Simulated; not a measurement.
# Li2InF3: what a guessed cell relaxes into, part 2 of 4

Aim: relax a trial structure of Li2InF3 and see where it ends.

DFT PBE, scalar-relativistic, plane waves, PAW. Earlier steps stand in the parts before.

## Step 4: A loose first relaxation

input.yaml

```yaml
crystal:
  lattice:
    - [3.69625626, 0.0, 0.0]
    - [-1.84812813, 3.20105182, 0.0]
    - [0.0, 0.0, 7.98793159]
  atoms:
    - { symbol: Li, position: [0.0, 0.0, 0.24342677] }
    - { symbol: Li, position: [0.0, 0.0, 0.75657323] }
    - { symbol: In, position: [0.0, 0.0, 0.0] }
    - { symbol: F, position: [0.33333333, 0.66666667, 0.5], spin: 1.0 }
    - { symbol: F, position: [0.66666667, 0.33333333, 0.5], spin: 1.0 }
    - { symbol: F, position: [0.0, 0.0, 0.5], spin: 1.0 }
basis:
  ecutwfc: 420
kpoints:
  mp_grid: { grid: [6, 6, 2] }
hamiltonian:
  xc: pbe
scf:
  occupations: { method: gaussian, width: 0.1 }
  lower_state_search: "off"
output:
  forces: true
  stress: true
  eigenvalues: true
  populations: true
magnetization:
  spin_polarized: true
relax:
  adjacent_minimum: "off"
  f_tol: 0.04
  max_steps: 70
  cell: { stress_tol: 0.4 }
```

The run is started by

```
dft run input.yaml --threads 1 --pin off --max-ram 2048MiB --backend cpu --events-out ev --progress --plain --runs-dir out
```

What it wrote:

```text
Warning: RAYON_NUM_THREADS=1 ignored (pool sized by the plan → 1); use --threads N
Engine: dft, aarch64-unknown-linux-gnu
Pseudopotentials: kind: paw
Pseudopotential: Li, paw, valence charge 3, recommended cutoff 420 eV (normal), Li.paw
Pseudopotential: In, paw, valence charge 13, recommended cutoff 420 eV (normal), In.paw
Pseudopotential: F, paw, valence charge 7, recommended cutoff 420 eV (normal), F.paw
Functional definition: PBE
  parameter kappa = 0.804
  parameter beta = 0.06672455060314922
  exchange = pbe_x(kappa = kappa, mu = beta*pi^2/3)
  correlation = pbe_c(beta = beta)
Crystal: 6 atoms, lattice volume = 94.512 Å³
Basis set: ecut = 420 eV, 1827 PW (Γ), exchange–correlation on 50×50×108 points (8 copies of the dense FFT grid, shifted against one another)
Bands: 28, of which v1, the nominal top of the filled ones, is band 20 counted from 1 (19 counted from 0)
Symmetry: 24 space group operations
Space group: P6/mmm (ITA 191), of the structure as read, at distance tolerance 4.6e-5 Å
Magnetic group: BNS 191.233 (UNI 1463), of the structure as read, at distance tolerance 4.6e-5 Å
k-points: 14 of 72
Non-local potential: Li, projectors of the file, l = 0: 3, l = 1: 2, l = 2: 1
Non-local potential: In, projectors of the file, l = 0: 2, l = 1: 2, l = 2: 2, l = 3: 2
Non-local potential: F, projectors of the file, l = 0: 2, l = 1: 2, l = 2: 1
PAW form: soft (Blöchl's): semilocal exchange-correlation on the pseudo side does not see the compensation charge
PAW one-centre angular grid: Li, 110 points (default); XC on 64 Gauss nodes
PAW one-centre angular grid: In, 590 points (default); XC on 64 Gauss nodes
PAW one-centre angular grid: F, 110 points (default); XC on 64 Gauss nodes
Starting moments: Σ|m| = 3 μB on 3 of 6 sites
Initial wavefunctions: pseudopotential atomic-orbital guess
Functional: x = pbe(κ = 0.804, μ = 0.2195149727645171), c = pbe(β = 0.06672455060314922)
SCF iter   1: F=—  HF=-8445.438182 eV  |F-HF|=—  |Δ(HF+E_count)|=         —  Δρ=1.96e-1 (↑1.96e-1 ↓1.52e-1)  dr2=3.17e2  dr2_m=7.14e-1  M=1.720 μB ∫|m|=1.851 μB  β_m=0.30  ethr=3.10e-3  ⟨swp⟩=8.0  Hψ=4282  notcnv=0
preconditioner: auto → Kerker (q_TF=auto, 2.364 Å⁻¹)  [metal: Δε(μ)=0.020 eV  Ē_g=6.214 eV  σ=0.100 eV  W_gap=0.11  n_scr=24 (ndim 8)  ℏωp=17.1 eV  f_vac=0.014  D(μ)=4.82/eV (n_scr^D=36)]
spin=Collinear: Kerker preconditioning applied to the charge; magnetization (m = ρ↑ − ρ↓) channel mixes plain (no charge-response kernel on spin).
SCF iter   2: F=—  HF=-8425.363766 eV  |F-HF|=—  |Δ(HF+E_count)|=    2.01e1  Δρ=8.32e-2 (↑4.91e-2 ↓8.32e-2)  dr2=1.31e1  dr2_m=1.01e0  M=2.169 μB ∫|m|=2.262 μB  β_m=0.30  ethr=3.10e-3  ⟨swp⟩=4.0  Hψ=2161  notcnv=0  defer=70
SCF iter   3: F=—  HF=-8424.207157 eV  |F-HF|=—  |Δ(HF+E_count)|=    1.16e0  Δρ=5.50e-2 (↑3.17e-2 ↓5.50e-2)  dr2=6.53e0  dr2_m=8.09e-1  M=2.342 μB ∫|m|=2.452 μB  β_m=0.30  ethr=3.10e-3  ⟨swp⟩=2.4  Hψ=1647  notcnv=0  defer=77
SCF iter   4: F=—  HF=-8423.626690 eV  |F-HF|=—  |Δ(HF+E_count)|=   5.80e-1  Δρ=2.23e-2 (↑2.22e-2 ↓2.23e-2)  dr2=3.13e0  dr2_m=2.12e-1  M=2.348 μB ∫|m|=2.438 μB  β_m=0.30  ethr=3.10e-3  ⟨swp⟩=2.1  Hψ=1362  notcnv=0  defer=75
SCF iter   5: F=—  HF=-8423.092655 eV  |F-HF|=—  |Δ(HF+E_count)|=   5.34e-1  Δρ=1.55e-2 (↑1.55e-2 ↓1.13e-2)  dr2=5.66e-1  dr2_m=6.29e-2  M=2.098 μB ∫|m|=2.203 μB  β_m=0.30  ethr=3.10e-3  ⟨swp⟩=3.0  Hψ=1568  notcnv=0  defer=69
Mixer restart at iter 5: flushing history
spin-set hold released at iteration 5 (site moments contracting): the magnetisation degrees of freedom join the quasi-Newton model from the next iteration; the mixer history was flushed
SCF iter   6: F=—  HF=-8423.066812 eV  |F-HF|=—  |Δ(HF+E_count)|=   2.58e-2  Δρ=1.06e-2 (↑1.06e-2 ↓9.08e-3)  dr2=1.87e-1  dr2_m=5.06e-2  M=2.028 μB ∫|m|=2.130 μB  β_m=0.39  ethr=1.42e-3  ⟨swp⟩=1.6  Hψ=967  notcnv=0  defer=65
SCF iter   7: F=—  HF=-8423.065276 eV  |F-HF|=—  |Δ(HF+E_count)|=   1.54e-3  Δρ=6.95e-3 (↑6.95e-3 ↓4.17e-3)  dr2=1.42e-1  dr2_m=1.48e-2  M=2.044 μB ∫|m|=2.138 μB  β_m=0.49  ethr=4.68e-4  ⟨swp⟩=1.4  Hψ=799  notcnv=0  defer=65
SCF iter   8: F=—  HF=-8423.059022 eV  |F-HF|=—  |Δ(HF+E_count)|=   6.25e-3  Δρ=4.40e-3 (↑1.27e-3 ↓4.40e-3)  dr2=2.38e-2  dr2_m=4.90e-3  M=1.981 μB ∫|m|=2.068 μB  β_m=0.68  ethr=3.55e-4  ⟨swp⟩=1.5  Hψ=771  notcnv=0  defer=65
SCF iter   9: F=—  HF=-8423.059432 eV  |F-HF|=—  |Δ(HF+E_count)|=   4.09e-4  Δρ=3.66e-3 (↑1.51e-3 ↓3.66e-3)  dr2=5.06e-2  dr2_m=1.57e-3  M=2.064 μB ∫|m|=2.143 μB  β_m=0.56  ethr=5.96e-5  ⟨swp⟩=2.0  Hψ=1234  notcnv=0  defer=65
SCF iter  10: F=—  HF=-8423.057430 eV  |F-HF|=—  |Δ(HF+E_count)|=   2.00e-3  Δρ=8.67e-4 (↑6.54e-4 ↓8.67e-4)  dr2=1.78e-3  dr2_m=2.58e-4  M=2.035 μB ∫|m|=2.112 μB  β_m=0.78  ethr=5.96e-5  ⟨swp⟩=1.0  Hψ=821  notcnv=0  defer=65
SCF iter  11: F=—  HF=-8423.058116 eV  |F-HF|=—  |Δ(HF+E_count)|=   6.85e-4  Δρ=2.14e-4 (↑2.14e-4 ↓1.99e-4)  dr2=1.52e-4  dr2_m=1.48e-5  M=2.061 μB ∫|m|=2.136 μB  β_m=0.89  ethr=4.45e-6  ⟨swp⟩=2.0  Hψ=972  notcnv=0  defer=65
SCF iter  12: F=—  HF=-8423.058328 eV  |F-HF|=—  |Δ(HF+E_count)|=   2.12e-4  Δρ=1.03e-4 (↑1.03e-4 ↓8.17e-5)  dr2=9.88e-6  dr2_m=6.01e-6  M=2.079 μB ∫|m|=2.153 μB  β_m=0.95  ethr=3.81e-7  ⟨swp⟩=2.2  Hψ=1058  notcnv=0  defer=65
SCF iter  13: F=—  HF=-8423.058311 eV  |F-HF|=—  |Δ(HF+E_count)|=   1.70e-5  Δρ=8.50e-5 (↑4.40e-5 ↓8.50e-5)  dr2=1.85e-5  dr2_m=2.22e-6  M=2.088 μB ∫|m|=2.163 μB  β_m=0.95  ethr=2.47e-8  ⟨swp⟩=2.0  Hψ=1287  notcnv=0  defer=65
SCF iter  14: F=—  HF=-8423.058321 eV  |F-HF|=—  |Δ(HF+E_count)|=   9.38e-6  Δρ=5.66e-5 (↑1.64e-5 ↓5.66e-5)  dr2=7.35e-6  dr2_m=9.06e-7  M=2.091 μB ∫|m|=2.166 μB  β_m=0.97  ethr=2.47e-8  ⟨swp⟩=2.0  Hψ=1047  notcnv=0  defer=65
SCF iter  15: F=—  HF=-8423.058324 eV  |F-HF|=—  |Δ(HF+E_count)|=   3.74e-6  Δρ=4.60e-5 (↑1.09e-5 ↓4.60e-5)  dr2=5.64e-6  dr2_m=3.97e-7  M=2.095 μB ∫|m|=2.169 μB  β_m=0.86  ethr=1.84e-8  ⟨swp⟩=2.0  Hψ=952  notcnv=0  defer=65
iter 16 did not close the SCF: its close was put off for a magnetic moment that had not settled (scf_convergence_deferred on its scf_iter line)
SCF iter  16: F=-8423.058325 eV  HF=-8423.058325 eV  |F-HF|=2.79e-8  |Δ(HF+E_count)|=   9.13e-7  Δρ=5.12e-6 (↑3.01e-6 ↓5.12e-6)  dr2=8.47e-8  dr2_m=8.97e-9  M=2.098 μB ∫|m|=2.172 μB  β_m=0.93  ethr=2.50e-10  ⟨swp⟩=10.0  Hψ=4221  notcnv=0
SCF iter  17: F=-8423.058325 eV  HF=-8423.058325 eV  |F-HF|=2.68e-9  |Δ(HF+E_count)|=   8.81e-8  Δρ=1.69e-6 (↑1.13e-6 ↓1.69e-6)  dr2=4.67e-9  dr2_m=9.23e-10  M=2.098 μB ∫|m|=2.172 μB  ethr=2.12e-10  ⟨swp⟩=3.0  Hψ=2826  notcnv=0
SCF 1 converged in 17 iterations: F = -8423.058325 eV  dr2 = 4.67e-9
relax step   1: F+E_penalty+E_count = -8423.05832524 eV  Δ(F+E_penalty+E_count) = +0.000e0 eV  max|allowed force component| = 7.237e0 eV/Å  Δτ_max = 0.0000 Å  P = +15.474 GPa  Ω = 94.512 Å³  (17 SCF iters, dr2 threshold 1.00e-7 eV, accepted)
[... from here on, the SCF cycles and remarks between the steps are left out ...]
relax step   2: F+E_penalty+E_count = -8425.71530911 eV  Δ(F+E_penalty+E_count) = -2.657e0 eV  max|allowed force component| = 4.703e0 eV/Å  Δτ_max = 0.1974 Å  P = +8.161 GPa  Ω = 100.864 Å³  energy of the carried Pulay correction = -1.577e-2 eV  (16 SCF iters, dr2 threshold 6.00e-7 eV, accepted)
relax step   3: F+E_penalty+E_count = -8427.20137943 eV  Δ(F+E_penalty+E_count) = -1.486e0 eV  max|allowed force component| = 2.352e0 eV/Å  Δτ_max = 0.1949 Å  P = +6.663 GPa  Ω = 103.531 Å³  energy of the carried Pulay correction = -2.209e-2 eV  (15 SCF iters, dr2 threshold 6.00e-7 eV, accepted)
relax step   4: F+E_penalty+E_count = -8427.93065137 eV  Δ(F+E_penalty+E_count) = -7.293e-1 eV  max|allowed force component| = 3.348e-1 eV/Å  Δτ_max = 0.1904 Å  P = +3.303 GPa  Ω = 115.974 Å³  energy of the carried Pulay correction = -4.948e-2 eV  (15 SCF iters, dr2 threshold 6.00e-7 eV, accepted)
relax step   5: F+E_penalty+E_count = -8428.06813719 eV  Δ(F+E_penalty+E_count) = -1.375e-1 eV  max|allowed force component| = 5.168e-1 eV/Å  Δτ_max = 0.0011 Å  P = -0.496 GPa  Ω = 122.700 Å³  energy of the carried Pulay correction = -6.300e-2 eV  (14 SCF iters, dr2 threshold 6.00e-7 eV, accepted)
relax step   6: F+E_penalty+E_count = -8428.10200697 eV  Δ(F+E_penalty+E_count) = -3.387e-2 eV  max|allowed force component| = 1.218e-1 eV/Å  Δτ_max = 0.0383 Å  P = -0.220 GPa  Ω = 123.136 Å³  energy of the carried Pulay correction = -6.384e-2 eV  (11 SCF iters, dr2 threshold 6.00e-7 eV, accepted)
relax step   7: F+E_penalty+E_count = -8428.10528779 eV  Δ(F+E_penalty+E_count) = -3.281e-3 eV  max|allowed force component| = 8.322e-3 eV/Å  Δτ_max = 0.0116 Å  P = +0.000 GPa  Ω = 122.908 Å³  energy of the carried Pulay correction = -6.340e-2 eV  (9 SCF iters, dr2 threshold 6.00e-7 eV, accepted)
relax step   8: F+E_penalty+E_count = -8428.41936934 eV  Δ(F+E_penalty+E_count) = -3.141e-1 eV  max|allowed force component| = 7.069e-3 eV/Å  Δτ_max = 0.0000 Å  P = +3.570 GPa  Ω = 122.908 Å³  stress off target by 4.11e0 GPa  SCF on the basis re-selected at this cell (its energy is not comparable with the rows above)  (17 SCF iters)
relax step   9: F+E_penalty+E_count = -8428.57536072 eV  Δ(F+E_penalty+E_count) = -1.560e-1 eV  max|allowed force component| = 3.221e-2 eV/Å  Δτ_max = 0.0544 Å  P = +1.739 GPa  Ω = 134.444 Å³  energy of the carried Pulay correction = -3.361e-2 eV  (15 SCF iters, dr2 threshold 6.00e-7 eV, accepted)
relax step  10: F+E_penalty+E_count = -8428.58275543 eV  Δ(F+E_penalty+E_count) = -7.395e-3 eV  max|allowed force component| = 2.659e-2 eV/Å  Δτ_max = 0.0522 Å  P = -0.232 GPa  Ω = 147.571 Å³  energy of the carried Pulay correction = -8.833e-2 eV  (19 SCF iters, dr2 threshold 6.00e-7 eV, accepted)
relax step  11: F+E_penalty+E_count = -8428.72374035 eV  Δ(F+E_penalty+E_count) = -1.410e-1 eV  max|allowed force component| = 3.665e-2 eV/Å  Δτ_max = 0.0000 Å  P = +0.891 GPa  Ω = 147.571 Å³  stress off target by 1.07e0 GPa  SCF on the basis re-selected at this cell (its energy is not comparable with the rows above)  (11 SCF iters)
relax step  12: F+E_penalty+E_count = -8428.73762515 eV  Δ(F+E_penalty+E_count) = -1.388e-2 eV  max|allowed force component| = 3.676e-3 eV/Å  Δτ_max = 0.0200 Å  P = +0.491 GPa  Ω = 153.589 Å³  energy of the carried Pulay correction = -1.165e-2 eV  (17 SCF iters, dr2 threshold 6.00e-7 eV, accepted)
relax step  13: F+E_penalty+E_count = -8428.72549013 eV  Δ(F+E_penalty+E_count) = +1.214e-2 eV  max|allowed force component| = 2.763e-2 eV/Å  Δτ_max = 0.0378 Å  P = +0.064 GPa  Ω = 163.369 Å³  energy of the carried Pulay correction = -4.100e-2 eV  (15 SCF iters, dr2 threshold 6.00e-7 eV, accepted)
relax step  14: F+E_penalty+E_count = -8428.77317660 eV  Δ(F+E_penalty+E_count) = -4.769e-2 eV  max|allowed force component| = 3.127e-2 eV/Å  Δτ_max = 0.0000 Å  P = +0.216 GPa  Ω = 163.369 Å³  stress off target by 4.85e-1 GPa  SCF on the basis re-selected at this cell (its energy is not comparable with the rows above)  (9 SCF iters)
relax step  15: F+E_penalty+E_count = -8428.77007945 eV  Δ(F+E_penalty+E_count) = +3.097e-3 eV  max|allowed force component| = 2.025e-2 eV/Å  Δτ_max = 0.0180 Å  P = +0.061 GPa  Ω = 168.121 Å³  energy of the carried Pulay correction = -7.837e-3 eV  (15 SCF iters, dr2 threshold 5.87e-7 eV, accepted)
relax step  16: F+E_penalty+E_count = -8428.76647191 eV  Δ(F+E_penalty+E_count) = +3.608e-3 eV  max|allowed force component| = 3.015e-3 eV/Å  Δτ_max = 0.0145 Å  P = -0.018 GPa  Ω = 170.797 Å³  energy of the carried Pulay correction = -1.320e-2 eV  (12 SCF iters, accepted)
relax step  17: F+E_penalty+E_count = -8428.78101118 eV  Δ(F+E_penalty+E_count) = -1.454e-2 eV  max|allowed force component| = 1.426e-3 eV/Å  Δτ_max = 0.0000 Å  P = +0.026 GPa  Ω = 170.797 Å³  stress off target by 1.68e-1 GPa  SCF on the basis re-selected at this cell (its energy is not comparable with the rows above)  (7 SCF iters)
basis re-selected at this cell: Δ(F+E_penalty+E_count) = -1.454e-2 eV, ΔP = +0.044 GPa vs the last step (what re-selecting the basis moved, of the pressure what is left beyond the Pulay correction that the steps carried, after the strain that the cell walked since its last selection, with what the two solves' SCF thresholds leave and, on support functions, any second-order correction that the steps lacked; it is no measure of the basis error at this ecutwfc). This SCF's stress stands 1.68e-1 GPa from its target on what of the cell is left free (relax.cell.stress_tol is 4.00e-1 GPa) and its largest allowed force component is 1.43e-3 eV/Å (relax.f_tol is 4.00e-2 eV/Å): within both
SCF converged after 7 iterations
Magnetization: 1.2441 μB (20.6220 up, 19.3780 down)
Absolute magnetization: 1.3282 μB (∫|ρ↑−ρ↓|, with the PAW one-centre terms)
Spin contamination: 0.0126 ħ² per cell (⟨S²⟩ above its minimum at these occupations)
Per-site moments (μB) at R_I (Å): [(-0.0005443461985659552, 0.6464763949920842), (-0.0005443461985658897, 0.6464763949920833), (5.553726281508707e-5, 1.4717932299442464), (0.5593614349748962, 1.0436265225699095), (0.5593614349748959, 1.0436265225699097), (0.13624018155333895, 0.6464763949920833)]
Free energy (F): -8428.781011 eV
Harris-Foulkes:  -8428.781011 eV  (|F-HF|=1.45e-7)
Internal energy: -8428.772668 eV  (E = F + TS)
E sigma→0 (E₀):  -8428.776840 eV
Entropy (-TS):   -0.008343 eV (-1.390 meV/atom)
Fermi energy:    -0.000893 eV
--- Per-component energies (eV) ---
  E_band       = -493.487068
  E_kinetic    = 893.364288
  E_local      = -5387.225425  (includes V_loc(G=0)·N_el)
  E_nonlocal   = 521.151894
  E_hartree    = 2212.043292
  E_xc         = -471.999179
  E_vxc        = -427.454372  (∫ρ·V_xc dr)
  E_paw        = -4792.163079  (= ΣΔE_a)
  E_vpaw       = -517.414676  (= ΣTr[D̂ρ^β])
  E_aug_tail   = 0.006143  (compensation charges beyond the density's cutoff)
  E_ewald      = -1403.950602
  E_smearing   = -0.008343  (= −TS)
  E_closure    = -0.000000  (closes the sum)
  Σ components = -8428.781011   (vs F -8428.781011, Δ=0.00e0)
--- Forces (eV/Å), atoms counted from 1 ---
  atom   1  Li     0.00000000     0.00000000     0.00142606
  atom   2  Li     0.00000000     0.00000000    -0.00142606
  atom   3  In     0.00000000     0.00000000     0.00000000
  atom   4  F     -0.00000000    -0.00000000     0.00000000
  atom   5  F      0.00000000     0.00000000     0.00000000
  atom   6  F      0.00000000     0.00000000     0.00000000
  max |Σ_I F_I| component: 5.78e-19 eV/Å
--- Stress (GPa, compression-positive) ---
       -0.045779      -0.000000       0.000000
       -0.000000      -0.045779       0.000000
        0.000000       0.000000       0.168354
  P = ⅓ Tr σ = 0.0256 GPa (0.256 kbar)
--- Band table (eV; the first three rows and the last of 28) ---
  k-point 0 ↑: bands = ["-45.0671", "-45.0572", "-21.3152", "-20.3918", "-20.2483", "-15.0790", "-15.0367", "-15.0367", "-14.9904", "-14.9904", "-5.5916", "-3.3047", "-2.7653", "-2.7653", "-2.6876", "-2.6876", "-2.0285", "-1.3663", "-0.5346", "-0.5346", "-0.5094", "2.4735", "3.9450", "3.9450", "5.2850", "6.5537", "8.2118", "8.5504"]
[... 3 lines left out ...]
--- Relaxed structure (13 steps of the walk, 13 accepted, 4 SCFs on fresh bases) ---
  F+E_penalty+E_count = -8428.78101118 eV   max|allowed force component| = 1.426e-3 eV/Å   (the final SCF, on the basis selected at the relaxed cell)
  cell:  # Å, volume = 170.7975 Å³
    - [4.382094936284876, -2.0837466937480842e-34, 0.0]
    - [-2.191047468142438, 3.7950055366178534, 0.0]
    - [0.0, 0.0, 10.270398181509483]
  atoms:
    - { symbol: Li, position: [-8.105719512500959e-36, 4.3217864571215675e-35, 0.3474046015243419] }
    - { symbol: Li, position: [-9.443398038875912e-35, -1.2129726944610078e-34, 0.6525953984756577] }
    - { symbol: In, position: [4.264201840728058e-35, 3.726398353058898e-35, 0.0] }
    - { symbol: F, position: [0.33333333333333326, 0.6666666666666665, 0.4999999999999999] }
    - { symbol: F, position: [0.6666666666666666, 0.33333333333333326, 0.4999999999999999] }
    - { symbol: F, position: [-2.216370812229131e-34, -7.664316164140059e-35, 0.4999999999999999] }
--- Löwdin populations: 6 sites ---
  site symbol       q [e]    m [muB]
     0     Li      2.1874    -0.0086
     1     Li      2.1874    -0.0086
     2     In     13.1277     0.0007
     3      F      7.3446     0.5592
     4      F      7.3446     0.5592
     5      F      7.6889     0.1561
  spilling = 0.002985 (of n_electrons = 40.000000)
```

It took 2.5 min on 1 thread of Arm Neoverse V1, shared host; peak memory 0.47 GiB.

Step by step:

```
step  E - E(step 1) (eV/cell)  largest force component (eV/Å)  pressure (GPa)  volume (Å³)
   1                   0.0000                          7.2366           15.47        94.51
   2                  -2.6570                          4.7035            8.16       100.86
   3                  -4.1431                          2.3516            6.66       103.53
   4                  -4.8723                          0.3348            3.30       115.97
   5                  -5.0098                          0.5168           -0.50       122.70
   6                  -5.0437                          0.1218           -0.22       123.14
   7                  -5.0470                          0.0083            0.00       122.91
   8                  -5.3610                          0.0071            3.57       122.91
   9                  -5.5170                          0.0322            1.74       134.44
  10                  -5.5244                          0.0266           -0.23       147.57
  11                  -5.6654                          0.0367            0.89       147.57
  12                  -5.6793                          0.0037            0.49       153.59
  13                  -5.6672                          0.0276            0.06       163.37
  14                  -5.7149                          0.0313            0.22       163.37
  15                  -5.7118                          0.0202            0.06       168.12
  16                  -5.7081                          0.0030           -0.02       170.80
  17                  -5.7227                          0.0014            0.03       170.80
```

Step 1 is the start. Steps 8, 11, 14, 17 each repeat the geometry before them on a plane-wave basis chosen anew, so the energy can jump there without any move. The walk judges its steps with a correction for the finite basis (Pulay term) that this column leaves out, so accepted steps can climb here and lower ones be refused.

|  | before | after | change |
| --- | --- | --- | --- |
| a (Å) | 3.696 | 4.382 | +18.6 % |
| b (Å) | 3.696 | 4.382 | +18.6 % |
| c (Å) | 7.988 | 10.270 | +28.6 % |
| volume (Å³/atom) | 15.75 | 28.47 | +80.7 % |
| shortest distance (Å) | 1.944 | 1.567 | -19.4 % |
| space group (0.01 Å) | P6/mmm | P6/mmm | same |

Forces and stress were held to the start's 24 operations: a distortion of lower symmetry was not tested.

Site by site:

| atom | moment in the atom's sphere (μB) | Löwdin electrons |
| --- | --- | --- |
| Li1 | 0.00 | 2.19 |
| Li2 | 0.00 | 2.19 |
| In3 | 0.00 | 13.13 |
| F4 | 0.56 | 7.34 |
| F5 | 0.56 | 7.34 |
| F6 | 0.14 | 7.69 |

[end of part 2 of 4]
